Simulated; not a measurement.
Write a Python script for the program's Python interface that makes a single point from an input written key by key of CH₆FNSi, SMILES NC(F)[SiH3]. Level of theory: PBE0, def2-SVP basis, multiplicity 1.

`ch6fnsi.yaml`
```yaml
crystal:
  periodic: [false, false, false]
  atoms:
    - { symbol: "N", position_ang: [-0.4689, 1.1685, -0.9103] }
    - { symbol: C, position_ang: [0.5713, 0.4228, -0.3619] }
    - { symbol: F, position_ang: [1.1758, -0.1495, -1.4308] }
    - { symbol: Si, position_ang: [0.0999, -0.91, 0.8048] }
    - { symbol: H, position_ang: [-1.0558, 0.61, -1.564] }
    - { symbol: H, position_ang: [-1.1409, 1.5547, -0.1886] }
    - { symbol: H, position_ang: [1.3168, 1.0943, 0.1335] }
    - { symbol: H, position_ang: [-0.8935, -1.8351, 0.1421] }
    - { symbol: H, position_ang: [-0.6949, -0.3044, 2.0066] }
    - { symbol: H, position_ang: [1.1731, -1.7025, 1.3715] }
basis:
  gaussian: { orbitals: def2-SVP }
hamiltonian:
  xc: pbe0
output:
  forces: true
```

The script, `deck_ch6fnsi.py`:
```python
"""CH6FNSi through the session interface."""

import dft as az
import numpy as np

session = az.Session.from_deck("ch6fnsi.yaml")
summary = session.plan(threads=1).execute().report

print(f"E = {summary['free_energy_ev']:.6f} eV = {summary['free_energy_ev'] / 27.211386246:.7f} Ha")
print("converged:", summary["converged"], " doubts:", summary["published_state_doubts"] or "none")
symbols = ["N", "C", "F", "Si", "H", "H", "H", "H", "H", "H"]

forces = np.array(summary["forces_ev_ang"])
print("largest force", round(float(np.linalg.norm(forces, axis=1).max()), 4), "eV/A, rms", round(float(np.sqrt((forces ** 2).mean())), 4))
charges = summary["charge_distribution"]
print("dipole moment", round(4.803205 * float(np.linalg.norm(charges["dipole_moment_e_ang"])), 3), "D")
print("Mulliken:", [(s, round(q, 3)) for s, q in zip(symbols, charges["mulliken_charges_e"])])
```

```console
$ python deck_ch6fnsi.py
E = -13202.747306 eV = -485.1920143 Ha
converged: True  doubts: none
largest force 3.6964 eV/A, rms 1.0335
dipole moment 1.573 D
Mulliken: [('N', -0.267), ('C', 0.109), ('F', -0.252), ('Si', 0.294), ('H', 0.133), ('H', 0.136), ('H', 0.053), ('H', -0.065), ('H', -0.077), ('H', -0.066)]
```

Total energies depend on the basis set; only differences at equal settings carry meaning. The geometry is a force-field or estimated start, not a minimum of this method, and the basis set is short of its limit. Hardware and time: 3.5 s on 1 thread of Arm Neoverse V1 (shared host), peak memory 0.22 GiB.
